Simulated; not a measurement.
Debugging a single point in a Gaussian basis of CH₈AsGaS, SMILES C[S][GaH2-][AsH3+] (unnamed code through its Python package).

`ch8asgas.xyz`
```text
12

C     1.75920    1.17450   -0.00150
S     1.62550   -0.12380    1.26400
Ga    0.09950   -1.34380    0.10440
As   -2.01780   -0.11400    0.00310
H     2.11140    0.73860   -0.95960
H     2.49170    1.93560    0.33690
H     0.77500    1.66550   -0.15010
H     0.64020   -1.60340   -1.39010
H    -0.13510   -2.75430    0.84490
H    -3.16560   -1.03270    0.53570
H    -2.29210    0.29280   -1.48150
H    -1.89190    1.16510    0.89360
```

`energy_ch8asgas.py`
```python
'''Electronic structure of the CH8AsGaS molecule.'''

from pathlib import Path
import logging
import sys
import warnings

import dft as az

logging.basicConfig(stream=sys.stdout, format='%(name)s: %(message)s')
logger = logging.getLogger('run')
logger.setLevel(logging.INFO)

warnings.simplefilter('ignore', az.DeckWarning)

molecule = az.Crystal.molecule_from_extxyz('ch8asgas.xyz')

job = (
    molecule.calculation()
    .basis(gaussian='def2-SVPD')
    .functional('r2scan0')
    .charge(0.5)
    .orbitals()
)
out = job.run(runs_dir='out')
summary = out.report

logger.info(f'E = {summary["free_energy_ev"]:.6f} eV = {summary["free_energy_ev"] / 27.211386246:.7f} Ha')
print('converged:', summary['converged'], ' doubts:', summary['published_state_doubts'] or 'none')

lines = Path(summary['orbitals_path']).read_text().splitlines()
field_of = lambda key: [line.split('=')[1].strip() for line in lines if line.startswith(key)]
orbitals = [(27.211386 * float(e), s, float(n)) for e, s, n in zip(field_of('Ene='), field_of('Spin='), field_of('Occup='))]
homo = max(e for e, _, n in orbitals if n > 0.5)
lumo = min(e for e, _, n in orbitals if n < 0.5)
for e, spin, n in sorted(orbitals):
    if homo - 15 < e < lumo + 5:
        logger.info(f'{spin:6s} {e:10.3f} eV  occupation {n:.0f}')
```

```console
$ python energy_ch8asgas.py
Traceback (most recent call last):
  File "energy_ch8asgas.py", line 25, in <module>
    out = job.run(runs_dir='out')
  ...
dft.RefusalError: invalid value for `total_charge`: a molecule in open space takes a whole number
```
(Library frames cut from the traceback.)

Why does it end like this?

The fault: a molecule's charge must be whole. Mended:

```diff
--- before
+++ after
@@ -21,3 +21,2 @@
     .functional('r2scan0')
-    .charge(0.5)
     .orbitals()
```

After the fix:

```console
$ python energy_ch8asgas.py
run: E = -125200.474098 eV = -4601.0325592 Ha
converged: True  doubts: none
run: Alpha     -19.931 eV  occupation 2
run: Alpha     -17.059 eV  occupation 2
run: Alpha     -12.863 eV  occupation 2
run: Alpha     -12.792 eV  occupation 2
run: Alpha     -12.692 eV  occupation 2
run: Alpha     -11.800 eV  occupation 2
run: Alpha     -11.509 eV  occupation 2
run: Alpha      -9.850 eV  occupation 2
run: Alpha      -8.886 eV  occupation 2
run: Alpha      -7.636 eV  occupation 2
run: Alpha      -7.321 eV  occupation 2
run: Alpha      -6.098 eV  occupation 2
run: Alpha      -1.341 eV  occupation 0
run: Alpha      -0.877 eV  occupation 0
run: Alpha      -0.716 eV  occupation 0
run: Alpha       0.290 eV  occupation 0
run: Alpha       1.305 eV  occupation 0
run: Alpha       1.527 eV  occupation 0
run: Alpha       1.660 eV  occupation 0
run: Alpha       2.064 eV  occupation 0
run: Alpha       2.119 eV  occupation 0
run: Alpha       2.495 eV  occupation 0
run: Alpha       2.599 eV  occupation 0
run: Alpha       2.719 eV  occupation 0
run: Alpha       2.956 eV  occupation 0
run: Alpha       3.156 eV  occupation 0
run: Alpha       3.444 eV  occupation 0
```

Caveats:
- Total energies depend on the basis set; only differences at equal settings carry meaning.
- The geometry is a force-field or estimated start, not a minimum of this method, and the basis set is short of its limit.
- Alpha marks a spatial orbital of a restricted run, filled by both spins.
- Levels such as HOMO and LUMO are orbital energies: with these approximate functionals they aren't the ionisation energy and electron affinity, and their gap isn't the fundamental gap.
- Run time: 21 s on 1 thread of Arm Neoverse V2, on a shared host, peak memory 0.82 GiB.
